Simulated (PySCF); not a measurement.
# CH7B2FN2: core binding energies at several levels of theory

How much do the core binding energies of CH7B2FN2 (`BNB(F)NC`) depend on the level of theory, and what does each level cost?

Programs: PySCF 2.14.0, with density-fitted response routines of our own. Each step states its level of theory. These are calculated values for one molecule in the gas phase, unless marked as measured. Atoms are numbered from 0 throughout.

**1. The molecule as given**

13 atoms, charge 0, multiplicity 1; geometry from: GFN2-xTB. The atoms were then displaced at random by about 0.01 Å, so the start is not that level's minimum.

Bonds of the start (Å): B0–N1 1.39, N1–B2 1.42, B2–F3 1.38, B2–N4 1.40, N4–C5 1.44, B0–H6 1.15, B0–H7 1.18, N1–H8 1.02, N4–H9 1.00, C5–H10 1.08, C5–H11 1.11, C5–H12 1.09.

**2. Optimising the geometry at PBE0-D3(BJ)/def2-SVP**

What the job is given:

```
{"job": {"xc": "PBE0", "basis": "def2-SVP", "d3": "d3bj", "grid": 1, "shake": 0.01, "kind": "geom"}, "charge": 0, "multiplicity": 1}
B     -2.389980    -0.224060    -0.214400
N     -1.470970     0.810860    -0.075450
B     -0.052600     0.757360     0.035130
F      0.641080     1.942160     0.165030
N      0.715260    -0.414180     0.026870
C      2.151830    -0.514140     0.145940
H     -2.045730    -1.316650    -0.260360
H     -3.529700     0.086010    -0.302580
H     -1.813010     1.770120    -0.021930
H      0.242510    -1.294340    -0.046270
H      2.571890     0.475430     0.244520
H      2.438360    -1.099400     1.038600
H      2.546860    -0.996060    -0.745410
```

The run is started by

```
OMP_NUM_THREADS=1 python probes_run.py task.json out
```

The driver reads the jobs from task.json and runs them one after another.

What it wrote:

```text
step   0  E = -300.97226791  max force = 0.036749
step   1  E = -300.97576203  max force = 0.012803
step   2  E = -300.97673553  max force = 0.007898
step   3  E = -300.97722424  max force = 0.005961
step   4  E = -300.97745247  max force = 0.001557
step   5  E = -300.97749750  max force = 0.000770
step   6  E = -300.97752754  max force = 0.001020
step   7  E = -300.97755263  max force = 0.001119
step   8  E = -300.97756712  max force = 0.000559
step   9  E = -300.97757979  max force = 0.000556
step  10  E = -300.97758756  max force = 0.000730
step  11  E = -300.97759522  max force = 0.000543
step  12  E = -300.97760402  max force = 0.000395
optimisation converged
```

Wall time 66 s (1 thread of Arm Neoverse V1, shared host); peak memory 0.51 GiB.

The steps of the relaxation:

| step | energy from step 0 (eV) | largest force component (eV/Å) |
| --- | --- | --- |
| 0 | 0.0000 | 1.8897 |
| 1 | -0.0951 | 0.6584 |
| 2 | -0.1216 | 0.4061 |
| 3 | -0.1349 | 0.3065 |
| 4 | -0.1411 | 0.0801 |
| 5 | -0.1423 | 0.0396 |
| 6 | -0.1431 | 0.0525 |
| 7 | -0.1438 | 0.0575 |
| 8 | -0.1442 | 0.0287 |
| 9 | -0.1445 | 0.0286 |
| 10 | -0.1448 | 0.0375 |
| 11 | -0.1450 | 0.0279 |
| 12 | -0.1452 | 0.0203 |

Close pairs (by a distance rule), those that changed most:

```
  bond  before (Å)  after (Å)  change (Å)
 B0–H6       1.146      1.213      +0.066
 B2–F3       1.379      1.345      -0.034
 N1–B2       1.424      1.452      +0.028
 B0–H7       1.184      1.209      +0.025
C5–H10       1.080      1.098      +0.018
C5–H12       1.088      1.104      +0.016
 N4–H9       1.002      1.012      +0.011
 B0–N1       1.391      1.399      +0.008
```

The end geometry stands in the next job.

| at the end point | value |
| --- | --- |
| point group (found at 0.08 Å tolerance) | Cs |
| rotational constants (GHz, main isotopes) | 5.847, 2.459, 1.750 |
| dipole moment (D) | 1.04 |

**3. Core holes by ΔSCF: SCAN, X2C**

What the job is given:

```
{"job": {"kind": "xps"}, "charge": 0, "multiplicity": 1}
B     -2.397281    -0.142111    -0.039481
N     -1.443226     0.878536    -0.110410
B      0.004476     0.777608    -0.076393
F      0.690382     1.928505    -0.189630
N      0.695096    -0.426887     0.065674
C      2.125458    -0.581597     0.102400
H     -2.033631    -1.292962     0.079562
H     -3.575591     0.123327    -0.096387
H     -1.784936     1.829197    -0.215634
H      0.154334    -1.278901     0.146647
H      2.600509     0.404846     0.018990
H      2.469919    -1.040222     1.045257
H      2.498765    -1.203683    -0.729517
```

Method: delta-SCF UKS SCAN, pcX-2 on the ionised atom, pcseg-1 elsewhere, spin-free X2C.

What it wrote:

```text
ground state, core basis on atom 0 (B), 150 functions
  cycle   1  E = -301.45237812  |g| = 6.24e-01
  cycle   2  E = -301.37716452  |g| = 8.92e-01
  cycle   3  E = -301.53129867  |g| = 8.95e-02
  cycle   4  E = -301.53312170  |g| = 2.88e-02
  cycle   5  E = -301.53329747  |g| = 1.20e-02
  cycle   6  E = -301.53332747  |g| = 4.01e-03
  cycle   7  E = -301.53333133  |g| = 9.62e-04
  cycle   8  E = -301.53332997  |g| = 2.97e-04
  E(ground) = -301.54267271 Eh
hole in B 1s of atom 0
  cycle   1  E = -293.92943877  |g| = 1.16e+00
  cycle   2  E = -292.22275530  |g| = 1.81e+00
  cycle   3  E = -294.09390316  |g| = 6.63e-01
  cycle   4  E = -294.30139981  |g| = 2.64e-01
  cycle   5  E = -294.32546152  |g| = 1.69e-01
  cycle   6  E = -294.33792870  |g| = 7.21e-02
  cycle   7  E = -294.34110814  |g| = 2.92e-02
  cycle   8  E = -294.34197283  |g| = 1.59e-02
  cycle   9  E = -294.34243903  |g| = 1.85e-02
  cycle  10  E = -294.34280098  |g| = 8.98e-03
  cycle  11  E = -294.34292294  |g| = 3.74e-03
  cycle  12  E = -294.34294261  |g| = 1.47e-03
  cycle  13  E = -294.34294616  |g| = 5.34e-04
  cycle  14  E = -294.34294690  |g| = 4.91e-04
  E(ion) = -294.35219009 Eh   <S^2> = 1.0283   hole on atom = 1.000   binding energy = 195.663 eV
ground state, core basis on atom 1 (N), 150 functions
  cycle   1  E = -301.55302010  |g| = 7.18e-02
  cycle   2  E = -301.55302156  |g| = 8.49e-03
  cycle   3  E = -301.55300982  |g| = 1.01e-02
  cycle   4  E = -301.55303813  |g| = 1.53e-03
  cycle   5  E = -301.55303970  |g| = 1.80e-04
  E(ground) = -301.55861941 Eh
hole in N 1s of atom 1
  cycle   1  E = -285.96560324  |g| = 1.86e+00
  cycle   2  E = -285.39549227  |g| = 2.03e+00
  cycle   3  E = -286.60268870  |g| = 4.25e-01
  cycle   4  E = -286.63358219  |g| = 2.82e-01
  cycle   5  E = -286.66696410  |g| = 4.68e-02
  cycle   6  E = -286.66762419  |g| = 2.89e-02
  cycle   7  E = -286.66792474  |g| = 6.51e-03
  cycle   8  E = -286.66794021  |g| = 1.73e-03
  cycle   9  E = -286.66794275  |g| = 6.96e-04
  cycle  10  E = -286.66794259  |g| = 2.81e-04
  E(ion) = -286.67230536 Eh   <S^2> = 0.7644   hole on atom = 1.000   binding energy = 405.077 eV
ground state, core basis on atom 2 (B), 150 functions
  cycle   1  E = -301.54039814  |g| = 5.52e-02
  cycle   2  E = -301.54026323  |g| = 4.58e-02
  cycle   3  E = -301.54058848  |g| = 1.94e-02
  cycle   4  E = -301.54064430  |g| = 6.20e-03
  cycle   5  E = -301.54065043  |g| = 9.80e-04
  cycle   6  E = -301.54065107  |g| = 3.16e-04
  E(ground) = -301.54880118 Eh
hole in B 1s of atom 2
  cycle   1  E = -293.88390597  |g| = 1.18e+00
  cycle   2  E = -292.93464345  |g| = 1.74e+00
  cycle   3  E = -294.17457931  |g| = 4.43e-01
  cycle   4  E = -294.21880232  |g| = 3.48e-01
  cycle   5  E = -294.27459005  |g| = 9.80e-02
  cycle   6  E = -294.27844254  |g| = 3.29e-02
  cycle   7  E = -294.27887836  |g| = 1.51e-02
  cycle   8  E = -294.27902250  |g| = 8.96e-03
  cycle   9  E = -294.27909499  |g| = 4.39e-03
  cycle  10  E = -294.27913020  |g| = 3.13e-03
  cycle  11  E = -294.27914418  |g| = 1.05e-03
  cycle  12  E = -294.27914583  |g| = 3.84e-04
  E(ion) = -294.28903462 Eh   <S^2> = 0.8011   hole on atom = 1.000   binding energy = 197.548 eV
ground state, core basis on atom 3 (F), 150 functions
  cycle   1  E = -301.58421396  |g| = 1.23e-01
  cycle   2  E = -301.58359187  |g| = 8.48e-02
  cycle   3  E = -301.58396746  |g| = 6.52e-02
  cycle   4  E = -301.58451431  |g| = 4.82e-03
  cycle   5  E = -301.58451750  |g| = 8.77e-04
  cycle   6  E = -301.58451870  |g| = 1.66e-04
  E(ground) = -301.59461856 Eh
hole in F 1s of atom 3
  cycle   1  E = -275.24274242  |g| = 2.58e+00
  cycle   2  E = -275.23503686  |g| = 2.08e+00
  cycle   3  E = -276.07907988  |g| = 3.54e-01
  cycle   4  E = -276.07506534  |g| = 3.19e-01
  cycle   5  E = -276.12380204  |g| = 4.89e-02
  cycle   6  E = -276.12458129  |g| = 3.12e-02
  cycle   7  E = -276.12503195  |g| = 4.94e-03
  cycle   8  E = -276.12504175  |g| = 2.09e-03
  cycle   9  E = -276.12504432  |g| = 4.76e-04
  E(ion) = -276.14234436 Eh   <S^2> = 0.7563   hole on atom = 1.000   binding energy = 692.592 eV
ground state, core basis on atom 4 (N), 150 functions
  cycle   1  E = -301.55226350  |g| = 1.18e-01
  cycle   2  E = -301.54973106  |g| = 1.58e-01
  cycle   3  E = -301.55349115  |g| = 2.41e-02
  cycle   4  E = -301.55356570  |g| = 1.04e-02
  cycle   5  E = -301.55358896  |g| = 7.61e-04
  cycle   6  E = -301.55358926  |g| = 1.90e-04
  E(ground) = -301.55954671 Eh
hole in N 1s of atom 4
  cycle   1  E = -285.96870340  |g| = 1.87e+00
  cycle   2  E = -285.26030810  |g| = 2.11e+00
  cycle   3  E = -286.60185074  |g| = 4.26e-01
  cycle   4  E = -286.64503082  |g| = 2.46e-01
  cycle   5  E = -286.66605819  |g| = 6.10e-02
  cycle   6  E = -286.66719720  |g| = 1.81e-02
  cycle   7  E = -286.66734042  |g| = 6.64e-03
  cycle   8  E = -286.66735778  |g| = 2.98e-03
  cycle   9  E = -286.66736136  |g| = 8.17e-04
  cycle  10  E = -286.66736173  |g| = 2.67e-04
  E(ion) = -286.67236031 Eh   <S^2> = 0.7638   hole on atom = 1.000   binding energy = 405.101 eV
ground state, core basis on atom 5 (C), 150 functions
  cycle   1  E = -301.54044308  |g| = 5.65e-02
  cycle   2  E = -301.54041759  |g| = 1.68e-02
  cycle   3  E = -301.54038904  |g| = 2.05e-02
  cycle   4  E = -301.54047955  |g| = 1.95e-03
  cycle   5  E = -301.54047891  |g| = 1.91e-04
  E(ground) = -301.54786935 Eh
hole in C 1s of atom 5
  cycle   1  E = -290.26580652  |g| = 1.50e+00
  cycle   2  E = -288.87026627  |g| = 2.03e+00
  cycle   3  E = -290.65331606  |g| = 5.57e-01
  cycle   4  E = -290.77551902  |g| = 3.04e-01
  cycle   5  E = -290.81120755  |g| = 8.53e-02
  cycle   6  E = -290.81358108  |g| = 3.65e-02
  cycle   7  E = -290.81410204  |g| = 1.42e-02
  cycle   8  E = -290.81418351  |g| = 5.84e-03
  cycle   9  E = -290.81420650  |g| = 2.74e-03
  cycle  10  E = -290.81421243  |g| = 1.99e-03
  cycle  11  E = -290.81421338  |g| = 5.73e-04
  cycle  12  E = -290.81421419  |g| = 2.22e-04
  E(ion) = -290.82075665 Eh   <S^2> = 0.7696   hole on atom = 1.000   binding energy = 291.900 eV
```

Run time: 44 s. Hardware: 1 thread of Arm Neoverse V1, shared host; peak memory 0.52 GiB.

The holes in one table. −ε is the ground-state orbital energy:

| hole | stands for | environment | ΔSCF (eV) | −ε (eV) | ⟨S²⟩ |
| --- | --- | --- | --- | --- | --- |
| B1s on B0 | B0 | boron bonded to N, 2 H | 195.66 (doubtful) | 180.0 | 1.028 |
| N1s on N1 | N1 | nitrogen bonded to 2 B, H | 405.08 | 386.0 | 0.764 |
| B1s on B2 | B2 | boron bonded to F, 2 N | 197.55 | 181.4 | 0.801 |
| F1s on F3 | F3 | fluorine bonded to B | 692.59 | 666.4 | 0.756 |
| N1s on N4 | N4 | nitrogen bonded to C, B, H | 405.10 | 385.9 | 0.764 |
| C1s on C5 | C5 | methyl carbon bonded to N | 291.90 | 274.5 | 0.770 |

Doubtful: the ion did not converge, its hole moved, or its ⟨S²⟩ is well above 0.75.

**4. Core holes by ΔSCF: B3LYP, X2C**

Same as in step 3 but for these lines:

```diff
@@ -1,2 +1,2 @@
-{"job": {"kind": "xps"}, "charge": 0, "multiplicity": 1}
+{"job": {"kind": "xps", "xc": "B3LYP"}, "charge": 0, "multiplicity": 1}
 B     -2.397281    -0.142111    -0.039481
```

Method: delta-SCF UKS B3LYP, pcX-2 on the ionised atom, pcseg-1 elsewhere, spin-free X2C.

What it wrote:

```text
ground state, core basis on atom 0 (B), 150 functions
  cycle   1  E = -301.61486860  |g| = 5.59e-01
  cycle   2  E = -301.57462325  |g| = 7.53e-01
  cycle   3  E = -301.67724883  |g| = 5.75e-02
  cycle   4  E = -301.67793049  |g| = 2.22e-02
  cycle   5  E = -301.67803520  |g| = 8.39e-03
  cycle   6  E = -301.67804953  |g| = 2.26e-03
  cycle   7  E = -301.67805129  |g| = 4.13e-04
  E(ground) = -301.67818401 Eh
hole in B 1s of atom 0
  cycle   1  E = -294.05925239  |g| = 1.16e+00
  cycle   2  E = -292.47286553  |g| = 1.76e+00
  cycle   3  E = -294.24402940  |g| = 6.50e-01
  cycle   4  E = -294.44028225  |g| = 2.38e-01
  cycle   5  E = -294.46344199  |g| = 1.38e-01
  cycle   6  E = -294.47108608  |g| = 4.90e-02
  cycle   7  E = -294.47211997  |g| = 2.20e-02
  cycle   8  E = -294.47240473  |g| = 8.42e-03
  cycle   9  E = -294.47252708  |g| = 5.28e-03
  cycle  10  E = -294.47262930  |g| = 3.13e-03
  cycle  11  E = -294.47269532  |g| = 1.49e-03
  cycle  12  E = -294.47270425  |g| = 6.34e-04
  cycle  13  E = -294.47270416  |g| = 2.73e-04
  E(ion) = -294.47270520 Eh   <S^2> = 0.8332   hole on atom = 1.000   binding energy = 196.071 eV
ground state, core basis on atom 1 (N), 150 functions
  cycle   1  E = -301.69343379  |g| = 5.36e-02
  cycle   2  E = -301.69335912  |g| = 2.70e-02
  cycle   3  E = -301.69337784  |g| = 2.57e-02
  cycle   4  E = -301.69350847  |g| = 2.10e-03
  cycle   5  E = -301.69350944  |g| = 2.38e-04
  E(ground) = -301.69329311 Eh
hole in N 1s of atom 1
  cycle   1  E = -286.11803760  |g| = 1.87e+00
  cycle   2  E = -285.67634983  |g| = 1.97e+00
  cycle   3  E = -286.77401121  |g| = 3.28e-01
  cycle   4  E = -286.79576276  |g| = 1.97e-01
  cycle   5  E = -286.81110824  |g| = 2.98e-02
  cycle   6  E = -286.81140743  |g| = 1.31e-02
  cycle   7  E = -286.81146665  |g| = 2.69e-03
  cycle   8  E = -286.81146988  |g| = 8.33e-04
  cycle   9  E = -286.81147018  |g| = 3.37e-04
  E(ion) = -286.81115745 Eh   <S^2> = 0.7583   hole on atom = 1.000   binding energy = 404.964 eV
ground state, core basis on atom 2 (B), 150 functions
  cycle   1  E = -301.68441895  |g| = 4.00e-02
  cycle   2  E = -301.68435397  |g| = 3.23e-02
  cycle   3  E = -301.68452387  |g| = 1.33e-02
  cycle   4  E = -301.68455835  |g| = 3.57e-03
  cycle   5  E = -301.68456172  |g| = 6.73e-04
  cycle   6  E = -301.68456076  |g| = 1.22e-04
  E(ground) = -301.68415912 Eh
hole in B 1s of atom 2
  cycle   1  E = -294.01372362  |g| = 1.18e+00
  cycle   2  E = -293.40622469  |g| = 1.54e+00
  cycle   3  E = -294.33578331  |g| = 3.99e-01
  cycle   4  E = -294.38284184  |g| = 2.53e-01
  cycle   5  E = -294.41002698  |g| = 6.58e-02
  cycle   6  E = -294.41166881  |g| = 2.01e-02
  cycle   7  E = -294.41183667  |g| = 4.33e-03
  cycle   8  E = -294.41184897  |g| = 2.16e-03
  cycle   9  E = -294.41185450  |g| = 1.22e-03
  cycle  10  E = -294.41185658  |g| = 6.51e-04
  cycle  11  E = -294.41185827  |g| = 2.39e-04
  E(ion) = -294.41142167 Eh   <S^2> = 0.7646   hole on atom = 1.000   binding energy = 197.901 eV
ground state, core basis on atom 3 (F), 150 functions
  cycle   1  E = -301.73292983  |g| = 8.44e-02
  cycle   2  E = -301.73277515  |g| = 4.76e-02
  cycle   3  E = -301.73290304  |g| = 3.77e-02
  cycle   4  E = -301.73310071  |g| = 3.75e-03
  cycle   5  E = -301.73310423  |g| = 6.16e-04
  cycle   6  E = -301.73310437  |g| = 1.35e-04
  E(ground) = -301.73305098 Eh
hole in F 1s of atom 3
  cycle   1  E = -275.40138494  |g| = 2.60e+00
  cycle   2  E = -275.48506074  |g| = 2.05e+00
  cycle   3  E = -276.26647546  |g| = 2.87e-01
  cycle   4  E = -276.26851600  |g| = 2.30e-01
  cycle   5  E = -276.29180385  |g| = 2.41e-02
  cycle   6  E = -276.29198644  |g| = 1.41e-02
  cycle   7  E = -276.29207207  |g| = 2.20e-03
  cycle   8  E = -276.29207422  |g| = 5.19e-04
  cycle   9  E = -276.29207510  |g| = 1.71e-04
  E(ion) = -276.29185234 Eh   <S^2> = 0.7542   hole on atom = 1.000   binding energy = 692.290 eV
ground state, core basis on atom 4 (N), 150 functions
  cycle   1  E = -301.69390165  |g| = 7.97e-02
  cycle   2  E = -301.69302279  |g| = 9.62e-02
  cycle   3  E = -301.69445269  |g| = 1.58e-02
  cycle   4  E = -301.69449145  |g| = 4.62e-03
  cycle   5  E = -301.69449518  |g| = 2.68e-04
  E(ground) = -301.69453827 Eh
hole in N 1s of atom 4
  cycle   1  E = -286.11841803  |g| = 1.88e+00
  cycle   2  E = -285.61473201  |g| = 2.01e+00
  cycle   3  E = -286.77416281  |g| = 3.24e-01
  cycle   4  E = -286.80053137  |g| = 1.66e-01
  cycle   5  E = -286.81007542  |g| = 3.35e-02
  cycle   6  E = -286.81045933  |g| = 5.47e-03
  cycle   7  E = -286.81047447  |g| = 2.22e-03
  cycle   8  E = -286.81047654  |g| = 1.13e-03
  cycle   9  E = -286.81047760  |g| = 4.25e-04
  E(ion) = -286.81054590 Eh   <S^2> = 0.7581   hole on atom = 1.000   binding energy = 405.014 eV
ground state, core basis on atom 5 (C), 150 functions
  cycle   1  E = -301.68265872  |g| = 4.34e-02
  cycle   2  E = -301.68263296  |g| = 2.02e-02
  cycle   3  E = -301.68266716  |g| = 1.56e-02
  cycle   4  E = -301.68271618  |g| = 2.61e-03
  cycle   5  E = -301.68271762  |g| = 2.36e-04
  E(ground) = -301.68291675 Eh
hole in C 1s of atom 5
  cycle   1  E = -290.41071661  |g| = 1.51e+00
  cycle   2  E = -289.99905748  |g| = 1.66e+00
  cycle   3  E = -290.92592782  |g| = 2.60e-01
  cycle   4  E = -290.94922507  |g| = 8.75e-02
  cycle   5  E = -290.95221833  |g| = 2.68e-02
  cycle   6  E = -290.95251715  |g| = 6.98e-03
  cycle   7  E = -290.95253607  |g| = 2.82e-03
  cycle   8  E = -290.95254147  |g| = 1.10e-03
  cycle   9  E = -290.95254244  |g| = 3.38e-04
  E(ion) = -290.95286584 Eh   <S^2> = 0.7598   hole on atom = 1.000   binding energy = 291.980 eV
```

Wall time 49 s (1 thread of Arm Neoverse V1, shared host); peak memory 0.6 GiB.

Binding energies by hole, beside the orbital energy of the ground state; the difference holds orbital relaxation and, for a density functional, its self-interaction error:

```csv
hole,stands for,environment,ΔSCF (eV),−ε (eV),⟨S²⟩
B1s on B0,B0,"boron bonded to N, 2 H",196.07,183.6,0.833
N1s on N1,N1,"nitrogen bonded to 2 B, H",404.96,389.7,0.758
B1s on B2,B2,"boron bonded to F, 2 N",197.90,185.0,0.765
F1s on F3,F3,fluorine bonded to B,692.29,671.8,0.754
N1s on N4,N4,"nitrogen bonded to C, B, H",405.01,389.7,0.758
C1s on C5,C5,methyl carbon bonded to N,291.98,277.8,0.760
```

(Part 1 of 4 ends here.)
